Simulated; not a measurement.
# SbS3: what a guessed cell relaxes into, part 3 of 3

Where does this trial cell of SbS3 go when cell and atoms are let free?

DFT PBE, scalar-relativistic, plane waves, PAW. Earlier steps stand in the parts before.

**7. Relaxing again on a mesh for the new cell**

input.yaml

```yaml
crystal:
  lattice:
    - [5.5180072074, 0.0, 0.0]
    - [-2.7590036037, 4.7787344199, 0.0]
    - [0.0, 0.0, 3.2704489741]
  atoms:
    - { symbol: Sb, position: [0.0, 0.0, 0.5] }
    - { symbol: S, position: [0.5, 0.0, 0.5] }
    - { symbol: S, position: [0.0, 0.5, 0.5] }
    - { symbol: S, position: [0.5, 0.5, 0.5] }
basis:
  ecutwfc: 420
kpoints:
  mp_grid: { grid: [12, 12, 14] }
hamiltonian:
  xc: pbe
scf:
  occupations: { method: gaussian, width: 0.1 }
output:
  forces: true
  stress: true
  eigenvalues: true
  write_density: true
  write_potential: true
  elf: true
  volumetric_format: npy
relax:
  adjacent_minimum: "off"
  f_tol: 0.01
  max_steps: 80
  cell: { stress_tol: 0.05 }
```

Run with:

```
> dft run input.yaml --threads 1 --pin off --max-ram 2560MiB --backend cpu --events-out ev --progress --plain --runs-dir out
```

Standard output:

```text
Warning: RAYON_NUM_THREADS=1 ignored (pool sized by the plan → 1); use --threads N
Engine: dft, x86_64-unknown-linux-gnu
Pseudopotentials: kind: paw
Pseudopotential: Sb, paw, valence charge 15, recommended cutoff 420 eV (normal), Sb.paw
Pseudopotential: S, paw, valence charge 6, recommended cutoff 420 eV (normal), S.paw
Functional definition: PBE
  parameter kappa = 0.804
  parameter beta = 0.06672455060314922
  exchange = pbe_x(kappa = kappa, mu = beta*pi^2/3)
  correlation = pbe_c(beta = beta)
Crystal: 4 atoms, lattice volume = 86.239 Å³
Basis set: ecut = 420 eV, 1697 PW (Γ), exchange–correlation on 80×80×48 points (8 copies of the dense FFT grid, shifted against one another)
Bands: 21, of which v1, the nominal top of the filled ones, is band 17 counted from 1 (16 counted from 0)
Symmetry: 24 space group operations
Space group: P6/mmm (ITA 191), of the structure as read, at distance tolerance 4.4e-5 Å
k-points: 152 of 2016
Non-local potential: Sb, projectors of the file, l = 0: 2, l = 1: 2, l = 2: 2, l = 3: 2
Non-local potential: S, projectors of the file, l = 0: 2, l = 1: 2, l = 2: 2
PAW form: soft (Blöchl's): semilocal exchange-correlation on the pseudo side does not see the compensation charge
PAW one-centre angular grid: Sb, 590 points (default); XC on 64 Gauss nodes
PAW one-centre angular grid: S, 110 points (default); XC on 64 Gauss nodes
Initial density: superposition of atomic densities (neutral atoms: chi_scale 0, normalization atom), corrected by the library's trained network
Initial wavefunctions: pseudopotential atomic-orbital guess
Functional: x = pbe(κ = 0.804, μ = 0.2195149727645171), c = pbe(β = 0.06672455060314922)
SCF iter   1: F=—  HF=-9188.164672 eV  |F-HF|=—  |Δ(HF+E_count)|=         —  Δρ=2.98e-3  dr2=9.79e-3  ethr=1.77e-3  ⟨swp⟩=6.4  Hψ=16323  notcnv=0
preconditioner: auto → Kerker (q_TF=auto, 2.325 Å⁻¹)  [metal: Δε(μ)=0.009 eV  Ē_g=8.174 eV  σ=0.100 eV  W_gap=0.05  n_scr=14 (ndim 8)  ℏωp=19.2 eV  f_vac=0.000  D(μ)=3.28/eV (n_scr^D=26)]
SCF iter   2: F=—  HF=-9188.161900 eV  |F-HF|=—  |Δ(HF+E_count)|=   2.77e-3  Δρ=1.83e-3  dr2=3.91e-3  ethr=2.97e-5  ⟨swp⟩=1.7  Hψ=4708  notcnv=0
SCF iter   3: F=—  HF=-9188.161825 eV  |F-HF|=—  |Δ(HF+E_count)|=   7.44e-5  Δρ=4.78e-4  dr2=1.09e-4  ethr=1.18e-5  ⟨swp⟩=2.3  Hψ=5062  notcnv=0
SCF iter   4: F=—  HF=-9188.161792 eV  |F-HF|=—  |Δ(HF+E_count)|=   3.30e-5  Δρ=2.10e-4  dr2=2.70e-5  ethr=3.29e-7  ⟨swp⟩=2.0  Hψ=5028  notcnv=0
SCF iter   5: F=—  HF=-9188.161830 eV  |F-HF|=—  |Δ(HF+E_count)|=   3.77e-5  Δρ=6.04e-5  dr2=2.60e-6  ethr=8.19e-8  ⟨swp⟩=2.0  Hψ=5551  notcnv=0
SCF iter   6: F=—  HF=-9188.161830 eV  |F-HF|=—  |Δ(HF+E_count)|=   2.64e-7  Δρ=1.43e-5  dr2=2.04e-7  ethr=7.88e-9  ⟨swp⟩=2.0  Hψ=5436  notcnv=0
SCF iter   7: F=-9188.161830 eV  HF=-9188.161830 eV  |F-HF|=2.43e-9  |Δ(HF+E_count)|=   1.23e-7  Δρ=3.41e-6  dr2=1.10e-8  ethr=3.03e-10  ⟨swp⟩=9.5  Hψ=21281  notcnv=0
SCF 1 converged in 7 iterations: F = -9188.161830 eV  dr2 = 1.10e-8
relax step   1: F+E_penalty+E_count = -9188.16183036 eV  Δ(F+E_penalty+E_count) = +0.000e0 eV  max|allowed force component| = 7.231e-31 eV/Å  Δτ_max = 0.0000 Å  P = -0.039 GPa  Ω = 86.239 Å³  (7 SCF iters, dr2 threshold 1.00e-7 eV, accepted)
Crystal: 4 atoms, lattice volume = 85.982 Å³
Initial density: handed on by an earlier stage of this run
Initial wavefunctions: those handed on with the density
iter 1 solved again at ethr=7.08e-7 eV; its pass at ethr=3.10e-3 eV (dr2=2.34e-4 eV) is discarded
SCF iter   1: F=—  HF=-9188.161972 eV  |F-HF|=—  |Δ(HF+E_count)|=         —  Δρ=3.41e-4  dr2=1.77e-4  ethr=7.08e-7  ⟨swp⟩=2.0  Hψ=17923  notcnv=0
preconditioner: auto → Kerker (q_TF=auto, 2.326 Å⁻¹)  [metal: Δε(μ)=0.018 eV  Ē_g=8.174 eV  σ=0.100 eV  W_gap=0.10  n_scr=14 (ndim 8)  ℏωp=19.2 eV  f_vac=0.000  D(μ)=3.31/eV (n_scr^D=32)]
SCF iter   2: F=—  HF=-9188.161949 eV  |F-HF|=—  |Δ(HF+E_count)|=   2.27e-5  Δρ=1.74e-4  dr2=5.65e-5  ethr=5.36e-7  ⟨swp⟩=1.0  Hψ=3192  notcnv=0
SCF iter   3: F=—  HF=-9188.161958 eV  |F-HF|=—  |Δ(HF+E_count)|=   8.63e-6  Δρ=2.42e-5  dr2=1.37e-6  ethr=1.71e-7  ⟨swp⟩=1.0  Hψ=3198  notcnv=0
SCF iter   4: F=—  HF=-9188.161957 eV  |F-HF|=—  |Δ(HF+E_count)|=   8.73e-7  Δρ=7.70e-6  dr2=7.58e-8  ethr=4.16e-9  ⟨swp⟩=2.2  Hψ=4572  notcnv=0
iter 5 did not close the SCF: its close was put off for the readings that it lacked (scf_convergence_deferred on its scf_iter line)
SCF iter   5: F=-9188.161957 eV  HF=-9188.161957 eV  |F-HF|=4.82e-9  |Δ(HF+E_count)|=   4.98e-9  Δρ=3.06e-6  dr2=1.32e-8  ethr=2.30e-10  ⟨swp⟩=2.5  Hψ=5525  notcnv=0
SCF iter   6: F=-9188.161957 eV  HF=-9188.161957 eV  |F-HF|=7.28e-11  |Δ(HF+E_count)|=   7.88e-9  Δρ=7.38e-7  dr2=4.12e-10  ethr=4.01e-11  ⟨swp⟩=5.4  Hψ=18127  notcnv=0
SCF 2 converged in 6 iterations: F = -9188.161957 eV  dr2 = 4.12e-10
relax step   2: F+E_penalty+E_count = -9188.16195726 eV  Δ(F+E_penalty+E_count) = -1.269e-4 eV  max|allowed force component| = 3.287e-31 eV/Å  Δτ_max = 0.0000 Å  P = +0.053 GPa  Ω = 85.982 Å³  energy of the carried Pulay correction = +2.621e-5 eV  (6 SCF iters, dr2 threshold 3.61e-8 eV, accepted)
Crystal: 4 atoms, lattice volume = 85.999 Å³
iter 1 solved again at ethr=7.10e-8 eV; its pass at ethr=3.10e-3 eV (dr2=2.34e-5 eV) is discarded
SCF iter   1: F=—  HF=-9188.161961 eV  |F-HF|=—  |Δ(HF+E_count)|=         —  Δρ=1.35e-4  dr2=1.79e-5  ethr=7.10e-8  ⟨swp⟩=2.0  Hψ=17953  notcnv=0
preconditioner: auto → Kerker (q_TF=auto, 2.326 Å⁻¹)  [metal: Δε(μ)=0.017 eV  Ē_g=8.169 eV  σ=0.100 eV  W_gap=0.09  n_scr=14 (ndim 8)  ℏωp=19.2 eV  f_vac=0.000  D(μ)=3.30/eV (n_scr^D=32)]
SCF iter   2: F=—  HF=-9188.161975 eV  |F-HF|=—  |Δ(HF+E_count)|=   1.39e-5  Δρ=6.77e-5  dr2=4.91e-6  ethr=5.42e-8  ⟨swp⟩=1.0  Hψ=3192  notcnv=0
SCF iter   3: F=—  HF=-9188.161974 eV  |F-HF|=—  |Δ(HF+E_count)|=   5.99e-7  Δρ=6.35e-6  dr2=5.14e-8  ethr=1.49e-8  ⟨swp⟩=2.0  Hψ=4708  notcnv=0
iter 4 did not close the SCF: its close was put off for the readings that it lacked (scf_convergence_deferred on its scf_iter line)
SCF iter   4: F=-9188.161974 eV  HF=-9188.161974 eV  |F-HF|=9.28e-11  |Δ(HF+E_count)|=   2.07e-9  Δρ=1.39e-6  dr2=1.01e-9  ethr=1.56e-10  ⟨swp⟩=2.2  Hψ=4415  notcnv=0
iter 5 did not close the SCF: its close was put off for the readings that it lacked (scf_convergence_deferred on its scf_iter line)
SCF iter   5: F=-9188.161974 eV  HF=-9188.161974 eV  |F-HF|=9.09e-12  |Δ(HF+E_count)|=  2.36e-10  Δρ=4.09e-7  dr2=1.38e-10  ethr=3.05e-12  ⟨swp⟩=2.5  Hψ=4917  notcnv=0
SCF iter   6: F=-9188.161974 eV  HF=-9188.161974 eV  |F-HF|=3.64e-12  |Δ(HF+E_count)|=  2.00e-11  Δρ=5.24e-8  dr2=2.70e-12  ethr=1.00e-12  ⟨swp⟩=4.2  Hψ=15597  notcnv=0
SCF 3 converged in 6 iterations: F = -9188.161974 eV  dr2 = 2.70e-12
relax step   3: F+E_penalty+E_count = -9188.16197427 eV  Δ(F+E_penalty+E_count) = -1.700e-5 eV  max|allowed force component| = 1.045e-29 eV/Å  Δτ_max = 0.0000 Å  P = -0.005 GPa  Ω = 85.999 Å³  energy of the carried Pulay correction = +2.179e-5 eV  (6 SCF iters, accepted)
Initial wavefunctions: pseudopotential atomic-orbital guess (no wavefunctions were taken with the density)
iter 1 solved again at ethr=1.32e-7 eV; its pass at ethr=3.10e-3 eV (dr2=4.34e-5 eV) is discarded
SCF iter   1: F=—  HF=-9188.161934 eV  |F-HF|=—  |Δ(HF+E_count)|=         —  Δρ=2.58e-6  dr2=1.03e-9  ethr=1.32e-7  ⟨swp⟩=3.3  Hψ=25405  notcnv=0
eigensolver tolerance schedule: the retry pair's looser diagonalisation over-reported the residual by 42201.96 of it (diagonalisation noise at an unbounded share of the residual, at the tolerance the schedule requests for it); recorded, not acted on — ethr = c·dr2/N_el stays at c = 1.0e-1
preconditioner: auto → Kerker (q_TF=auto, 2.326 Å⁻¹)  [metal: Δε(μ)=0.019 eV  Ē_g=8.170 eV  σ=0.100 eV  W_gap=0.11  n_scr=14 (ndim 8)  ℏωp=19.2 eV  f_vac=0.000  D(μ)=3.31/eV (n_scr^D=32)]
SCF iter   2: F=—  HF=-9188.161951 eV  |F-HF|=—  |Δ(HF+E_count)|=   1.68e-5  Δρ=1.63e-6  dr2=5.31e-10  ethr=3.12e-12  ⟨swp⟩=3.3  Hψ=8288  notcnv=0
SCF iter   3: F=—  HF=-9188.161951 eV  |F-HF|=—  |Δ(HF+E_count)|=  3.27e-10  Δρ=1.07e-6  dr2=2.06e-10  ethr=1.61e-12  ⟨swp⟩=2.1  Hψ=4873  notcnv=0
iter 4 did not close the SCF: its close was put off for the readings that it lacked (scf_convergence_deferred on its scf_iter line)
SCF iter   4: F=-9188.161951 eV  HF=-9188.161951 eV  |F-HF|=3.64e-12  |Δ(HF+E_count)|=  3.82e-10  Δρ=1.26e-7  dr2=6.16e-12  ethr=1.00e-12  ⟨swp⟩=2.0  Hψ=5135  notcnv=0
iter 5 did not close the SCF: its close was put off for the readings that it lacked (scf_convergence_deferred on its scf_iter line)
SCF iter   5: F=-9188.161951 eV  HF=-9188.161951 eV  |F-HF|=1.82e-12  |Δ(HF+E_count)|=  1.82e-12  Δρ=5.73e-8  dr2=1.26e-12  ethr=1.00e-12  ⟨swp⟩=1.0  Hψ=3192  notcnv=0
iter 6 did not close the SCF: its close was put off for the readings that it lacked (scf_convergence_deferred on its scf_iter line)
SCF iter   6: F=-9188.161951 eV  HF=-9188.161951 eV  |F-HF|=1.82e-12  |Δ(HF+E_count)|=  3.64e-12  Δρ=4.38e-9  dr2=1.72e-14  ethr=1.00e-12  ⟨swp⟩=1.0  Hψ=3192  notcnv=0
iter 7 did not close the SCF: its close was put off for the readings that it lacked (scf_convergence_deferred on its scf_iter line)
SCF iter   7: F=-9188.161951 eV  HF=-9188.161951 eV  |F-HF|=1.82e-12  |Δ(HF+E_count)|=  1.82e-12  Δρ=2.54e-9  dr2=4.47e-15  ethr=1.00e-12  ⟨swp⟩=1.0  Hψ=3192  notcnv=0
SCF iter   8: F=-9188.161951 eV  HF=-9188.161951 eV  |F-HF|=3.64e-12  |Δ(HF+E_count)|=  1.82e-12  Δρ=1.88e-9  dr2=1.57e-15  ethr=1.00e-12  ⟨swp⟩=2.3  Hψ=8896  notcnv=0
SCF 4 converged in 8 iterations: F = -9188.161951 eV  dr2 = 1.57e-15
relax step   4: F+E_penalty+E_count = -9188.16195079 eV  Δ(F+E_penalty+E_count) = +2.348e-5 eV  max|allowed force component| = 7.626e-30 eV/Å  Δτ_max = 0.0000 Å  P = -0.005 GPa  Ω = 85.999 Å³  stress off target by 6.79e-3 GPa  SCF on the basis re-selected at this cell (its energy is not comparable with the rows above)  (8 SCF iters)
basis re-selected at this cell: Δ(F+E_penalty+E_count) = +2.348e-5 eV, ΔP = +0.000 GPa vs the last step (what re-selecting the basis moved, of the pressure what is left beyond the Pulay correction that the steps carried, after the strain that the cell walked since its last selection, with what the two solves' SCF thresholds leave and, on support functions, any second-order correction that the steps lacked; it is no measure of the basis error at this ecutwfc). This SCF's stress stands 6.79e-3 GPa from its target on what of the cell is left free (relax.cell.stress_tol is 5.00e-2 GPa) and its largest allowed force component is 7.63e-30 eV/Å (relax.f_tol is 1.00e-2 eV/Å): within both
SCF converged after 8 iterations
Free energy (F): -9188.161951 eV
Harris-Foulkes:  -9188.161951 eV  (|F-HF|=3.64e-12)
Internal energy: -9188.145421 eV  (E = F + TS)
E sigma→0 (E₀):  -9188.153686 eV
Entropy (-TS):   -0.016530 eV (-4.132 meV/atom)
Fermi energy:    7.628159 eV
--- Per-component energies (eV) ---
  E_band       = -178.055587
  E_kinetic    = 518.532297
  E_local      = -2062.760999  (includes V_loc(G=0)·N_el)
  E_nonlocal   = 449.153504
  E_hartree    = 888.769948
  E_xc         = -426.085822
  E_vxc        = -353.686287  (∫ρ·V_xc dr)
  E_paw        = -6374.567039  (= ΣΔE_a)
  E_vpaw       = -506.833998  (= ΣTr[D̂ρ^β])
  E_aug_tail   = 0.000004  (compensation charges beyond the density's cutoff)
  E_ewald      = -2181.187314
  E_smearing   = -0.016530  (= −TS)
  E_closure    = -0.000000  (closes the sum)
  Σ components = -9188.161951   (vs F -9188.161951, Δ=0.00e0)
--- Forces (eV/Å), atoms counted from 1 ---
  atom   1  Sb    -0.00000000     0.00000000     0.00000000
  atom   2  S      0.00000000    -0.00000000     0.00000000
  atom   3  S      0.00000000    -0.00000000     0.00000000
  atom   4  S      0.00000000     0.00000000     0.00000000
  max |Σ_I F_I| component: 3.16e-30 eV/Å
--- Stress (GPa, compression-positive) ---
       -0.006789       0.000000       0.000000
        0.000000      -0.006789      -0.000000
        0.000000      -0.000000      -0.000362
  P = ⅓ Tr σ = -0.0046 GPa (-0.046 kbar)
--- Band table (eV; the first three rows and the last of 152) ---
  k-point 0: bands = ["-21.8684", "-21.8684", "-21.7977", "-21.7574", "-21.7574", "-7.4716", "-3.9580", "-3.9580", "-1.0017", "1.0453", "1.0453", "1.3511", "6.2832", "7.9567", "8.4289", "8.4289", "9.3641", "9.3641", "12.4797", "12.9939", "13.1909"]
  k-point 1: bands = ["-21.8683", "-21.8683", "-21.7930", "-21.7587", "-21.7587", "-7.4380", "-3.9307", "-3.9307", "-0.9464", "1.0792", "1.0792", "1.3787", "5.9639", "7.9734", "8.2324", "8.2324", "9.3824", "9.3824", "11.7538", "13.1986", "13.1986"]
  k-point 2: bands = ["-21.8679", "-21.8679", "-21.7798", "-21.7626", "-21.7626", "-7.3411", "-3.8525", "-3.8525", "-0.7830", "1.1765", "1.1765", "1.4578", "5.1963", "7.7255", "7.7255", "8.0209", "9.4344", "9.4344", "10.5522", "13.1940", "13.1940"]
  k-point 151: bands = ["-21.8651", "-21.8651", "-21.7850", "-21.7850", "-21.7018", "-5.2626", "-5.2626", "-4.1459", "-0.4368", "3.5899", "3.7484", "3.7484", "3.7895", "3.7895", "6.3002", "6.4594", "6.4594", "7.4069", "8.2618", "10.4086", "10.4086"]
--- Relaxed structure (3 steps of the walk, 3 accepted, 1 SCFs on fresh bases) ---
  F+E_penalty+E_count = -9188.16195079 eV   max|allowed force component| = 7.626e-30 eV/Å   (the final SCF, on the basis selected at the relaxed cell)
  cell:  # Å, volume = 85.9992 Å³
    - [5.520877357936128, 0.0, 0.0]
    - [-2.760438678968064, 4.781220043151, 0.0]
    - [0.0, 0.0, 3.257974986238021]
  atoms:
    - { symbol: Sb, position: [1.5653577116408748e-36, 1.676793990634599e-36, 0.49999999999999994] }
    - { symbol: S, position: [0.49999999999999994, -2.5246203898112124e-36, 0.49999999999999994] }
    - { symbol: S, position: [2.7755575615628914e-17, 0.5, 0.49999999999999994] }
    - { symbol: S, position: [0.5, 0.5, 0.49999999999999994] }
```

It took 1.9 min on 1 thread of Intel Xeon at 2.50GHz (Skylake/Cascade Lake), shared host; peak memory 0.55 GiB.

Step by step:

```csv
step,E - E(step 1) (eV/cell),largest force component (eV/Å),pressure (GPa),volume (Å³)
1,0.0000,0.0000,-0.04,86.24
2,-0.0001,0.0000,0.05,85.98
3,-0.0001,0.0000,0.00,86.00
4,-0.0001,0.0000,0.00,86.00
```

Step 1 is the start. Step 4 repeats the geometry before it on a plane-wave basis chosen anew for that cell, so its energy need not be comparable with the rows above.

|  | before | after | change |
| --- | --- | --- | --- |
| a (Å) | 5.518 | 5.521 | +0.1 % |
| b (Å) | 5.518 | 5.521 | +0.1 % |
| c (Å) | 3.270 | 3.258 | -0.4 % |
| volume (Å³/atom) | 21.56 | 21.50 | -0.3 % |
| shortest distance (Å) | 2.759 | 2.760 | +0.1 % |
| space group (0.01 Å) | P6/mmm | P6/mmm | same |

Forces and stress were held to the start's 24 operations: a distortion of lower symmetry was not tested.

Density in a lattice plane of the grid's cell (edges 5.52 and 5.52 Å, at 0.500 of the third edge), which holds Sb and S.

Values in e/Å³, 12 rows by 12 columns:
```
 6.94  1.27  0.32  0.32  0.82  0.97  0.94  0.83  0.34  0.30  1.16  6.35
 0.73  0.32  0.21  0.29  0.58  0.74  0.59  0.31  0.21  0.30  0.67  1.16
 0.30  0.32  0.29  0.26  0.27  0.27  0.26  0.29  0.32  0.30  0.30  0.30
 0.68  0.82  0.58  0.27  0.18  0.28  0.59  0.82  0.66  0.32  0.21  0.34
 1.02  0.97  0.74  0.27  0.28  0.75  0.94  1.05  0.82  0.29  0.31  0.83
 0.10  0.94  0.59  0.26  0.59  0.94  0.10  0.94  0.59  0.26  0.59  0.94
 1.02  0.83  0.31  0.29  0.82  1.05  0.94  0.75  0.28  0.27  0.74  0.97
 0.68  0.34  0.21  0.32  0.66  0.82  0.59  0.28  0.18  0.27  0.58  0.82
 0.30  0.30  0.30  0.30  0.32  0.29  0.26  0.27  0.27  0.26  0.29  0.32
 0.73  1.16  0.67  0.30  0.21  0.31  0.59  0.74  0.58  0.29  0.21  0.32
 6.94  6.35  1.16  0.30  0.34  0.83  0.94  0.97  0.82  0.32  0.32  1.27
21.83  6.94  0.73  0.30  0.68  1.02  0.10  1.02  0.68  0.30  0.73  6.94
```
Columns run along the first of these edges and rows up along the second, over one cell in 12 and 12 even steps from the bottom left corner. Atoms in the plane (fractional): Sb at (0.00, 0.00), S at (0.50, 1.00), S at (1.00, 0.50), S at (0.50, 0.50).

ELF in the same plane.

Values, 12 rows by 12 columns:
```
0.06 0.29 0.28 0.48 0.82 0.53 0.50 0.80 0.49 0.28 0.30 0.06
0.32 0.28 0.21 0.40 0.73 0.76 0.72 0.41 0.22 0.28 0.32 0.30
0.37 0.48 0.40 0.28 0.38 0.38 0.28 0.40 0.48 0.37 0.28 0.28
0.81 0.82 0.73 0.38 0.20 0.40 0.72 0.82 0.81 0.48 0.22 0.49
0.58 0.53 0.76 0.38 0.40 0.74 0.49 0.61 0.82 0.40 0.41 0.80
0.01 0.50 0.72 0.28 0.72 0.49 0.01 0.49 0.72 0.28 0.72 0.50
0.58 0.80 0.41 0.40 0.82 0.61 0.49 0.74 0.40 0.38 0.76 0.53
0.81 0.49 0.22 0.48 0.81 0.82 0.72 0.40 0.20 0.38 0.73 0.82
0.37 0.28 0.28 0.37 0.48 0.40 0.28 0.38 0.38 0.28 0.40 0.48
0.32 0.30 0.32 0.28 0.22 0.41 0.72 0.76 0.73 0.40 0.21 0.28
0.06 0.06 0.30 0.28 0.49 0.80 0.50 0.53 0.82 0.48 0.28 0.29
0.00 0.06 0.32 0.37 0.81 0.58 0.01 0.58 0.81 0.37 0.32 0.06
```
Columns run along the first of these edges and rows up along the second, over one cell in 12 and 12 even steps from the bottom left corner. Atoms in the plane (fractional): Sb at (0.00, 0.00), S at (0.50, 1.00), S at (1.00, 0.50), S at (0.50, 0.50).

Both are smooth fields of the valence electrons: close to the nuclei they are not physical.

Maxima of ELF outside the ion cores: 0.92 in the shell around S, 0.9 Å from S; 0.63 on the Sb–Sb line, 1.4 Å from Sb.

**8. Results**

What follows sums up all 3 parts. Changes of volume or cell count from the first structure of part 1.

| quantity | value |
| --- | --- |
| symmetry at the end (tolerance 0.05 Å) | space group P6/mmm (No. 191) |
| conventional cell | a = 5.521 Å, b = 5.521 Å, c = 3.258 Å, α = 90.00°, β = 90.00°, γ = 120.00° |
| volume | 21.50 Å³/atom |
| energy over the elements | +0.63 eV/atom |
| gap on the mesh | none (metal) |

The space group P6/mmm (No. 191) is kept, and the volume per atom shrinks by 24.8 % from the first guess. With a positive formation energy it can't be a ground state. No finished test with a distortion of lower symmetry is shown, so the end may be a saddle point. The runs treat Sb without spin-orbit coupling. The final runs have no spin polarisation, so a magnetic state may lie lower. 
